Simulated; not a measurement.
# ThAgTe2 (NaFeO2 type): response to moved atoms and strain

How does ThAgTe2 (NaFeO2 type) push back when it is distorted? Each run changes the relaxed cell in one way. This structure was made by substitution into a known type, so it needn't be the compound's stable form.

Computed with an electronic-structure code (DFT PBEsol, scalar-relativistic, plane waves, PAW, unless a step's input says otherwise).

## (1) Starting point

The structure is trigonal, space group R-3m (No. 166). Conventional cell: a = 4.219 Å, b = 4.219 Å, c = 22.283 Å, α = 90.00°, β = 90.00°, γ = 120.00°. Ag (site symmetry -3m) has 6 Te at 2.97 Å as nearest neighbours. Th (site symmetry -3m) has 6 Te at 3.16 Å as nearest neighbours. Te (site symmetry 3m) has 3 Ag at 2.97 Å and 3 Th at 3.16 Å as nearest neighbours.

Coordinates:

```cif
data_structure
_symmetry_space_group_name_H-M 'R-3m:H'
_symmetry_Int_Tables_number 166
_cell_length_a 4.2192
_cell_length_b 4.2192
_cell_length_c 22.2831
_cell_angle_alpha 90.000
_cell_angle_beta 90.000
_cell_angle_gamma 120.000
_cell_volume 343.54
loop_
_atom_site_label
_atom_site_type_symbol
_atom_site_symmetry_multiplicity
_atom_site_Wyckoff_symbol
_atom_site_fract_x
_atom_site_fract_y
_atom_site_fract_z
_atom_site_occupancy
Ag1 Ag 3 b 0.66667 0.33333 0.83333 1
Th1 Th 3 a 0.00000 0.00000 0.00000 1
Te1 Te 6 c 0.33333 0.66667 0.90989 1
```

This cell comes from an earlier session at PBEsol: 28.628 Å³/atom at -0.01 GPa, on a 8×8×8 mesh.

The changes: atom 3 (Te) moved 0.02 Å along z; strain e2 = -0.02, atoms carried along.

## (2) Atom 3 (Te) moved 0.02 Å along z

The input, input.yaml:

```yaml
crystal:
  lattice:
    - [2.109621277, 1.2179904122, 7.4276875168]
    - [-2.109621277, 1.2179904122, 7.4276875168]
    - [0.0, -2.4359808243, 7.4276875168]
  atoms:
    - { symbol: Ag, position: [0.5, 0.5, 0.5] }
    - { symbol: Th, position: [0.0, 0.0, 0.0] }
    - { symbol: Te, position: [0.2441257969, 0.2441257969, 0.2441257969] }
    - { symbol: Te, position: [0.7567717458, 0.7567717458, 0.7567717458] }
basis:
  ecutwfc: 420
  ecutrho_ratio: 4
kpoints:
  mp_grid: { grid: [8, 8, 8] }
hamiltonian:
  xc: pbesol
scf:
  occupations: { method: gaussian, width: 0.05 }
output:
  forces: true
  stress: true
  eigenvalues: true
  write_density: true
  write_potential: true
  elf: true
  volumetric_format: npy
```

Launch:

```sh
$ dft run input.yaml --threads 4 --pin off --max-ram 4096MiB --backend cpu --events-out ev --progress --plain --runs-dir out
```

The program printed:

```text
Warning: RAYON_NUM_THREADS=4 ignored (pool sized by the plan → 4); use --threads N
basis.fft_grid_basis auto: the FFT boxes are laid along the combinations [[1, -1, 0], [0, 1, 0], [0, -1, 1]] of the cell's own vectors, 4.219, 7.817 and 4.219 Å long. The dense box has 30×54×30 points. Along the cell's own vectors, as sized, it would have 54×54×54, 3.24 times as many. Of the 6 symmetry operations that the crystal satisfies within crystal.symmetry.tolerance (time reversal apart; of a slab, those that keep its plane) the dense box along the cell's own vectors carries 6, and the one as laid loses 4 of those. basis.fft_grid_basis: typed keeps the cell's own vectors: state it where this run's energies or levels are differenced outside the engine with another run's, or held beside a run that keeps those vectors. Those combinations have planes normal to reciprocal vector 3, as the cell's own vectors have. Each planar average written beside output.write_density, output.write_potential has a row for each plane of the box: 30. The volumetric files lie along those combinations, not along the cell's own vectors: a cube or XSF file states them, and fields.json those of NumPy files.
Engine: dft, aarch64-unknown-linux-gnu
Pseudopotentials: kind: paw
Pseudopotential: Ag, paw, valence charge 19, recommended cutoff 420 eV (normal), Ag.paw
Pseudopotential: Th, paw, valence charge 12, recommended cutoff 420 eV (normal), Th.paw
Pseudopotential: Te, paw, valence charge 16, recommended cutoff 420 eV (normal), Te.paw
Functional definition: PBEsol
  exchange = pbesol_x
  correlation = pbesol_c
Crystal: 4 atoms, lattice volume = 114.513 Å³
Basis set: ecut = 420 eV, 2221 PW (Γ), FFT grids on a1−a2, a2, −a2+a3, exchange–correlation on 60×108×60 points (8 copies of the dense FFT grid, shifted against one another)
Bands: 38, of which v1, the nominal top of the filled ones, is band 32 counted from 1 (31 counted from 0)
Symmetry: 6 space group operations
Space group: R3m (ITA 160), of the structure as read, at distance tolerance 4.9e-5 Å
k-points: 65 of 512 (time reversal used)
Non-local potential: Ag, projectors of the file, l = 0: 3, l = 1: 2, l = 2: 2, l = 3: 1
Non-local potential: Th, projectors of the file, l = 0: 3, l = 1: 2, l = 2: 2, l = 3: 3
Non-local potential: Te, projectors of the file, l = 0: 2, l = 1: 2, l = 2: 2, l = 3: 2
PAW form: soft (Blöchl's): semilocal exchange-correlation on the pseudo side does not see the compensation charge
PAW frozen core: Ag, regenerated for the run's functional, and the local potential with it (the file was generated under x = pbe(κ = 0.804, μ = 0.2195149727645171), c = pbe(β = 0.06672455060314922))
PAW frozen core: Th, regenerated for the run's functional, and the local potential with it (the file was generated under x = pbe(κ = 0.804, μ = 0.2195149727645171), c = pbe(β = 0.06672455060314922))
PAW frozen core: Te, regenerated for the run's functional, and the local potential with it (the file was generated under x = pbe(κ = 0.804, μ = 0.2195149727645171), c = pbe(β = 0.06672455060314922))
PAW one-centre angular grid: Ag, 590 points (default); XC on 64 Gauss nodes
PAW one-centre angular grid: Th, 590 points (default); XC on 64 Gauss nodes
PAW one-centre angular grid: Te, 590 points (default); XC on 64 Gauss nodes
Initial density: superposition of atomic densities (neutral atoms: chi_scale 0, normalization atom), corrected by the library's trained network
Initial wavefunctions: pseudopotential atomic-orbital guess
Functional: x = pbesol(κ = 0.804, μ = 0.12345679012345678), c = pbesol(β = 0.046)
SCF iter   1: F=—  HF=-34383.767342 eV  |F-HF|=—  |Δ(HF+E_count)|=         —  Δρ=3.86e-3  dr2=1.55e-2  ethr=1.77e-3  ⟨swp⟩=6.2  Hψ=9241  notcnv=0
preconditioner: auto → Kerker (q_TF=auto, 2.470 Å⁻¹)  [metal: Δε(μ)=0.007 eV  Ē_g=8.466 eV  σ=0.050 eV  W_gap=0.08  n_scr=28 (ndim 8)  ℏωp=19.9 eV  f_vac=0.001  D(μ)=3.13/eV (n_scr^D=28)]
SCF iter   2: F=—  HF=-34383.764831 eV  |F-HF|=—  |Δ(HF+E_count)|=   2.51e-3  Δρ=1.99e-3  dr2=4.73e-3  ethr=2.45e-5  ⟨swp⟩=2.0  Hψ=4352  notcnv=0  defer=116
SCF iter   3: F=—  HF=-34383.764143 eV  |F-HF|=—  |Δ(HF+E_count)|=   6.88e-4  Δρ=5.18e-4  dr2=3.82e-4  ethr=7.50e-6  ⟨swp⟩=2.2  Hψ=3951  notcnv=0  defer=116
SCF iter   4: F=—  HF=-34383.764109 eV  |F-HF|=—  |Δ(HF+E_count)|=   3.41e-5  Δρ=1.76e-4  dr2=5.75e-5  ethr=6.06e-7  ⟨swp⟩=2.0  Hψ=3147  notcnv=0  defer=116
SCF iter   5: F=—  HF=-34383.764112 eV  |F-HF|=—  |Δ(HF+E_count)|=   3.36e-6  Δρ=6.16e-5  dr2=5.61e-6  ethr=9.13e-8  ⟨swp⟩=2.0  Hψ=3257  notcnv=0  defer=116
SCF iter   6: F=—  HF=-34383.764112 eV  |F-HF|=—  |Δ(HF+E_count)|=   4.90e-7  Δρ=2.19e-5  dr2=8.85e-7  ethr=8.90e-9  ⟨swp⟩=2.0  Hψ=4315  notcnv=0  defer=116
SCF iter   7: F=-34383.764112 eV  HF=-34383.764112 eV  |F-HF|=2.70e-8  |Δ(HF+E_count)|=   2.34e-8  Δρ=5.64e-6  dr2=6.60e-8  ethr=1.59e-10  ⟨swp⟩=13.3  Hψ=19451  notcnv=0
SCF 1 converged in 7 iterations: F = -34383.764112 eV  dr2 = 6.60e-8
SCF converged after 7 iterations
Free energy (F): -34383.764112 eV
Harris-Foulkes:  -34383.764112 eV  (|F-HF|=2.70e-8)
Internal energy: -34383.760201 eV  (E = F + TS)
E sigma→0 (E₀):  -34383.762156 eV
Entropy (-TS):   -0.003911 eV (-0.978 meV/atom)
Fermi energy:    12.525484 eV
--- Per-component energies (eV) ---
  E_band       = -781.963998
  E_kinetic    = 1116.641784
  E_local      = -6028.592615  (includes V_loc(G=0)·N_el)
  E_nonlocal   = -370.052662
  E_hartree    = 3172.577920
  E_xc         = -816.350897
  E_vxc        = -620.510302  (∫ρ·V_xc dr)
  E_paw        = -24881.252648  (= ΣΔE_a)
  E_vpaw       = -1224.603808  (= ΣTr[D̂ρ^β])
  E_aug_tail   = -0.000094  (compensation charges beyond the density's cutoff)
  E_ewald      = -6577.940687
  E_core_change = 1.209698  (= ΣΔE_core)
  E_smearing   = -0.003911  (= −TS)
  E_closure    = 0.000000  (closes the sum)
  Σ components = -34383.764112   (vs F -34383.764112, Δ=0.00e0)
--- Forces (eV/Å), atoms counted from 1 ---
  atom   1  Ag     0.00000000     0.00000000     0.00110861
  atom   2  Th    -0.00000000     0.00000000     0.09791463
  atom   3  Te     0.00000000    -0.00000000    -0.12881190
  atom   4  Te     0.00000000     0.00000000     0.02972646
  max |Σ_I F_I| component: 6.22e-5 eV/Å
--- Stress (GPa, compression-positive) ---
        0.103317       0.000000       0.000000
        0.000000       0.103317       0.000000
        0.000000       0.000000       0.184610
  P = ⅓ Tr σ = 0.1304 GPa (1.304 kbar)
--- Band table (eV; the first three rows and the last of 65) ---
  k-point 0: bands = ["-79.2212", "-42.7645", "-42.7645", "-42.7384", "-27.7116", "-24.3977", "-24.3977", "-24.3866", "-24.3866", "-24.3854", "-24.3774", "-24.3774", "-24.3745", "-24.3668", "-24.3668", "-5.8867", "-5.4068", "-5.4068", "0.1303", "1.4822", "6.5689", "7.5731", "7.5731", "8.1907", "8.1907", "8.4004", "10.4549", "10.4549", "10.5646", "10.9629", "10.9629", "12.5129", "13.4482", "13.6472", "13.6472", "14.0361", "14.0361", "14.4644"]
  k-point 1: bands = ["-79.2212", "-42.7646", "-42.7645", "-42.7384", "-27.7092", "-24.3977", "-24.3975", "-24.3866", "-24.3865", "-24.3852", "-24.3774", "-24.3771", "-24.3744", "-24.3668", "-24.3665", "-5.8576", "-5.5011", "-5.4244", "0.2903", "1.4297", "6.7933", "7.6036", "7.6058", "8.1319", "8.1763", "8.4080", "9.5816", "10.3180", "10.3288", "11.0091", "11.1774", "12.6997", "13.0694", "13.6327", "13.8309", "14.0850", "14.1089", "14.2398"]
  k-point 2: bands = ["-79.2211", "-42.7648", "-42.7646", "-42.7384", "-27.7032", "-24.3976", "-24.3972", "-24.3865", "-24.3860", "-24.3848", "-24.3774", "-24.3765", "-24.3740", "-24.3668", "-24.3659", "-5.7910", "-5.7090", "-5.4666", "0.6623", "1.3447", "7.2229", "7.5707", "7.6651", "7.8698", "8.1809", "8.3447", "9.2618", "9.5277", "9.9359", "10.8143", "11.1958", "12.4996", "13.1598", "13.6461", "13.8769", "13.9758", "14.1537", "14.2354"]
  k-point 64: bands = ["-79.2212", "-42.7645", "-42.7645", "-42.7384", "-27.7116", "-24.3977", "-24.3977", "-24.3866", "-24.3866", "-24.3854", "-24.3774", "-24.3774", "-24.3746", "-24.3668", "-24.3668", "-5.8925", "-5.4068", "-5.4068", "0.6164", "0.8455", "7.5078", "7.6238", "7.6238", "8.1949", "8.1949", "8.3606", "8.9406", "9.9755", "9.9755", "11.5185", "11.5185", "13.2829", "13.4417", "13.6184", "13.6184", "14.0614", "14.0614", "14.2150"]
```

Wall time 9.9 s (4 threads of Arm Neoverse V2, shared host); peak memory 0.55 GiB.

In short: volume 28.628 Å³/atom, pressure 0.13 GPa, no gap.

Forces on the atoms, as numbers:

```csv
atom,x (eV/Å),y (eV/Å),z (eV/Å)
Th2,0.000,0.000,0.098
Te3,0.000,0.000,-0.129
Te4,0.000,0.000,0.030
```

Axes a, b and c in the maps are those of the conventional cell.

Density in the ac plane at y = 0.000 (fractional), which holds Ag and Th and Te.

Ten even steps from '0' (0.04 e/Å³) to '9' (21.12 e/Å³):
```
000000
000000
000000
000000
710001
000000
000000
000000
000000
910001
000000
000000
000000
000000
710001
000000
000000
000000
000000
000000
```
Columns run along a and rows up along c, over one cell in 6 and 20 even steps from the bottom left corner. Atoms in the plane (fractional): Ag at (1.00, 0.50), Th at (0.00, 0.00), Te at (0.00, 0.24), Te at (0.00, 0.76).

ELF in the same plane.

Ten even steps from '0' (0.01) to '9' (0.87):
```
634743
026662
001110
662126
036163
662226
212321
026762
214741
951015
214741
026762
212321
662226
036163
662126
001110
026662
634643
082128
```
Columns run along a and rows up along c, over one cell in 6 and 20 even steps from the bottom left corner. Atoms in the plane (fractional): Ag at (1.00, 0.50), Th at (0.00, 0.00), Te at (0.00, 0.24), Te at (0.00, 0.76).

Both are smooth PAW fields of the valence electrons: close to the nuclei they are not physical.

Maxima of ELF outside the ion cores: 0.67 beside Te, off the lines to its neighbours, 1.3 Å from Te; 0.65 on the Te–Th line, 1.3 Å from Te.

## (3) Strain e2 = -0.02, atoms carried along

The input, input.yaml:

```yaml
crystal:
  lattice:
    - [2.109621277, 1.1936306039, 7.4276875168]
    - [-2.109621277, 1.1936306039, 7.4276875168]
    - [0.0, -2.3872612078, 7.4276875168]
  atoms:
    - { symbol: Ag, position: [0.5, 0.5, 0.5] }
    - { symbol: Th, position: [0.0, 0.0, 0.0] }
    - { symbol: Te, position: [0.2432282542, 0.2432282542, 0.2432282542] }
    - { symbol: Te, position: [0.7567717458, 0.7567717458, 0.7567717458] }
basis:
  ecutwfc: 420
  ecutrho_ratio: 4
kpoints:
  mp_grid: { grid: [8, 8, 8] }
hamiltonian:
  xc: pbesol
scf:
  occupations: { method: gaussian, width: 0.05 }
output:
  forces: true
  stress: true
  eigenvalues: true
```

Launch:

```sh
$ dft run input.yaml --threads 4 --pin off --max-ram 4096MiB --backend cpu --events-out ev --progress --plain --runs-dir out
```

The program printed:

```text
Warning: RAYON_NUM_THREADS=4 ignored (pool sized by the plan → 4); use --threads N
basis.fft_grid_basis auto: the FFT boxes are laid along the combinations [[1, 0, -1], [0, 1, -1], [0, 0, 1]] of the cell's own vectors, 4.156, 4.156 and 7.802 Å long. The dense box has 30×30×54 points. Along the cell's own vectors, as sized, it would have 54×54×54, 3.24 times as many. basis.fft_grid_basis: typed keeps the cell's own vectors: state it where this run's energies or levels are differenced outside the engine with another run's, or held beside a run that keeps those vectors.
Engine: dft, aarch64-unknown-linux-gnu
Pseudopotentials: kind: paw
Pseudopotential: Ag, paw, valence charge 19, recommended cutoff 420 eV (normal), Ag.paw
Pseudopotential: Th, paw, valence charge 12, recommended cutoff 420 eV (normal), Th.paw
Pseudopotential: Te, paw, valence charge 16, recommended cutoff 420 eV (normal), Te.paw
Functional definition: PBEsol
  exchange = pbesol_x
  correlation = pbesol_c
Crystal: 4 atoms, lattice volume = 112.222 Å³
Basis set: ecut = 420 eV, 2165 PW (Γ), FFT grids on a1−a3, a2−a3, a3, exchange–correlation on 60×60×108 points (8 copies of the dense FFT grid, shifted against one another)
Bands: 38, of which v1, the nominal top of the filled ones, is band 32 counted from 1 (31 counted from 0)
Symmetry: 4 space group operations
Space group: C2/m (ITA 12), of the structure as read, at distance tolerance 4.8e-5 Å
k-points: 150 of 512
Non-local potential: Ag, projectors of the file, l = 0: 3, l = 1: 2, l = 2: 2, l = 3: 1
Non-local potential: Th, projectors of the file, l = 0: 3, l = 1: 2, l = 2: 2, l = 3: 3
Non-local potential: Te, projectors of the file, l = 0: 2, l = 1: 2, l = 2: 2, l = 3: 2
PAW form: soft (Blöchl's): semilocal exchange-correlation on the pseudo side does not see the compensation charge
PAW frozen core: Ag, regenerated for the run's functional, and the local potential with it (the file was generated under x = pbe(κ = 0.804, μ = 0.2195149727645171), c = pbe(β = 0.06672455060314922))
PAW frozen core: Th, regenerated for the run's functional, and the local potential with it (the file was generated under x = pbe(κ = 0.804, μ = 0.2195149727645171), c = pbe(β = 0.06672455060314922))
PAW frozen core: Te, regenerated for the run's functional, and the local potential with it (the file was generated under x = pbe(κ = 0.804, μ = 0.2195149727645171), c = pbe(β = 0.06672455060314922))
PAW one-centre angular grid: Ag, 590 points (default); XC on 64 Gauss nodes
PAW one-centre angular grid: Th, 590 points (default); XC on 64 Gauss nodes
PAW one-centre angular grid: Te, 590 points (default); XC on 64 Gauss nodes
Initial density: superposition of atomic densities (neutral atoms: chi_scale 0, normalization atom), corrected by the library's trained network
Initial wavefunctions: pseudopotential atomic-orbital guess
Functional: x = pbesol(κ = 0.804, μ = 0.12345679012345678), c = pbesol(β = 0.046)
SCF iter   1: F=—  HF=-34383.752744 eV  |F-HF|=—  |Δ(HF+E_count)|=         —  Δρ=3.73e-3  dr2=1.36e-2  ethr=1.77e-3  ⟨swp⟩=6.3  Hψ=21360  notcnv=0
preconditioner: auto → Kerker (q_TF=auto, 2.478 Å⁻¹)  [metal: Δε(μ)=0.003 eV  Ē_g=8.518 eV  σ=0.050 eV  W_gap=0.04  n_scr=28 (ndim 8)  ℏωp=20.1 eV  f_vac=0.000  D(μ)=2.87/eV (n_scr^D=22)]
SCF iter   2: F=—  HF=-34383.750822 eV  |F-HF|=—  |Δ(HF+E_count)|=   1.92e-3  Δρ=1.92e-3  dr2=4.18e-3  ethr=2.15e-5  ⟨swp⟩=2.0  Hψ=10047  notcnv=0  defer=271
SCF iter   3: F=—  HF=-34383.750410 eV  |F-HF|=—  |Δ(HF+E_count)|=   4.13e-4  Δρ=4.80e-4  dr2=2.96e-4  ethr=6.64e-6  ⟨swp⟩=2.1  Hψ=8582  notcnv=0  defer=271
SCF iter   4: F=—  HF=-34383.750397 eV  |F-HF|=—  |Δ(HF+E_count)|=   1.23e-5  Δρ=1.58e-4  dr2=4.47e-5  ethr=4.69e-7  ⟨swp⟩=2.2  Hψ=7985  notcnv=0  defer=271
SCF iter   5: F=—  HF=-34383.750398 eV  |F-HF|=—  |Δ(HF+E_count)|=   3.40e-7  Δρ=5.67e-5  dr2=4.51e-6  ethr=7.10e-8  ⟨swp⟩=2.0  Hψ=7511  notcnv=0  defer=271
SCF iter   6: F=—  HF=-34383.750397 eV  |F-HF|=—  |Δ(HF+E_count)|=   5.12e-7  Δρ=1.96e-5  dr2=6.48e-7  ethr=7.15e-9  ⟨swp⟩=2.0  Hψ=9960  notcnv=0  defer=271
SCF iter   7: F=-34383.750397 eV  HF=-34383.750397 eV  |F-HF|=1.44e-8  |Δ(HF+E_count)|=   3.00e-8  Δρ=4.81e-6  dr2=4.04e-8  ethr=1.59e-10  ⟨swp⟩=10.1  Hψ=26553  notcnv=0
SCF 1 converged in 7 iterations: F = -34383.750397 eV  dr2 = 4.04e-8
SCF converged after 7 iterations
Free energy (F): -34383.750397 eV
Harris-Foulkes:  -34383.750397 eV  (|F-HF|=1.44e-8)
Internal energy: -34383.746835 eV  (E = F + TS)
E sigma→0 (E₀):  -34383.748616 eV
Entropy (-TS):   -0.003562 eV (-0.891 meV/atom)
Fermi energy:    12.809149 eV
--- Per-component energies (eV) ---
  E_band       = -762.634461
  E_kinetic    = 1117.955068
  E_local      = -5981.925458  (includes V_loc(G=0)·N_el)
  E_nonlocal   = -370.053599
  E_hartree    = 3158.651011
  E_xc         = -817.063150
  E_vxc        = -621.454909  (∫ρ·V_xc dr)
  E_paw        = -24881.190510  (= ΣΔE_a)
  E_vpaw       = -1224.453866  (= ΣTr[D̂ρ^β])
  E_aug_tail   = -0.000092  (compensation charges beyond the density's cutoff)
  E_ewald      = -6611.329803
  E_core_change = 1.209698  (= ΣΔE_core)
  E_smearing   = -0.003562  (= −TS)
  E_closure    = -0.000000  (closes the sum)
  Σ components = -34383.750397   (vs F -34383.750397, Δ=0.00e0)
--- Forces (eV/Å), atoms counted from 1 ---
  atom   1  Ag    -0.00000000    -0.00000000    -0.00000000
  atom   2  Th    -0.00000000    -0.00000000     0.00000000
  atom   3  Te    -0.00000000     0.06745123    -0.07958898
  atom   4  Te     0.00000000    -0.06745123     0.07958898
  max |Σ_I F_I| component: 3.79e-29 eV/Å
--- Stress (GPa, compression-positive) ---
        0.933869      -0.000000       0.000000
       -0.000000       2.152773      -0.546849
        0.000000      -0.546849       1.308965
  P = ⅓ Tr σ = 1.4652 GPa (14.652 kbar)
--- Band table (eV; the first three rows and the last of 150) ---
  k-point 0: bands = ["-78.9422", "-42.4865", "-42.4855", "-42.4584", "-27.3329", "-24.0738", "-24.0734", "-24.0717", "-24.0713", "-24.0609", "-24.0603", "-24.0510", "-24.0509", "-24.0503", "-24.0502", "-5.5502", "-5.0301", "-5.0110", "0.3676", "1.7861", "6.7907", "7.8187", "7.8322", "8.4506", "8.4724", "8.6742", "10.7819", "10.8676", "10.8909", "11.2809", "11.3686", "12.7591", "13.7775", "13.9245", "14.0959", "14.3928", "14.4220", "14.8405"]
  k-point 1: bands = ["-78.9422", "-42.4866", "-42.4856", "-42.4584", "-27.3298", "-24.0738", "-24.0733", "-24.0719", "-24.0708", "-24.0607", "-24.0602", "-24.0509", "-24.0506", "-24.0502", "-24.0500", "-5.5168", "-5.1184", "-5.0513", "0.5414", "1.7297", "7.0318", "7.8546", "7.8570", "8.4097", "8.4323", "8.6881", "9.9053", "10.6356", "10.7137", "11.3248", "11.5647", "12.9628", "13.3937", "13.9248", "14.2347", "14.4440", "14.5164", "14.6194"]
  k-point 2: bands = ["-78.9421", "-42.4867", "-42.4859", "-42.4584", "-27.3223", "-24.0736", "-24.0733", "-24.0721", "-24.0697", "-24.0603", "-24.0599", "-24.0506", "-24.0502", "-24.0498", "-24.0492", "-5.4365", "-5.3570", "-5.1018", "0.9469", "1.6389", "7.4857", "7.7952", "7.9175", "8.1341", "8.4340", "8.6337", "9.5794", "9.8782", "10.2190", "11.1860", "11.5218", "12.8075", "13.4297", "13.9563", "14.3007", "14.3472", "14.5259", "14.6124"]
  k-point 149: bands = ["-78.9422", "-42.4865", "-42.4855", "-42.4584", "-27.3329", "-24.0740", "-24.0731", "-24.0720", "-24.0710", "-24.0608", "-24.0604", "-24.0509", "-24.0508", "-24.0504", "-24.0503", "-5.5568", "-5.0302", "-5.0110", "0.8844", "1.1050", "7.7439", "7.8685", "7.8783", "8.4549", "8.4766", "8.6312", "9.2398", "10.2887", "10.4045", "11.8616", "11.9365", "13.5876", "13.7683", "13.8955", "14.0634", "14.4193", "14.4432", "14.5681"]
```

It took 8 s on 4 threads of Arm Neoverse V2, shared host; peak memory 0.76 GiB.

This gives: volume 28.056 Å³/atom, pressure 1.47 GPa, a metal on this mesh.

Forces on the atoms, as numbers:

```csv
atom,x (eV/Å),y (eV/Å),z (eV/Å)
Te3,0.000,0.067,-0.080
Te4,0.000,-0.067,0.080
```

## (4) The distortions side by side

| change | change of free energy (meV/atom) | largest force (eV/Å) | largest change of stress (GPa) |
| --- | --- | --- | --- |
| atom 3 (Te) moved 0.02 Å along z | 0.32 | 0.129 | 0.19 |
| strain e2 = -0.02, atoms carried along | 3.75 | 0.104 | 2.17 |

Moving atom 3 by 0.02 Å meets a restoring force of 0.129 eV/Å along the move, a force constant of about 6.4 eV/Å². The strain e2 = -0.02 changes that stress component by +2.17 GPa (compression positive), a ratio of 108 GPa; that is a secant over a finite strain with the atoms carried along, not the elastic constant. Not one of these changes lowers the energy. Spin–orbit coupling, which matters for such heavy elements, is left out. Spin polarisation wasn't allowed in this run.
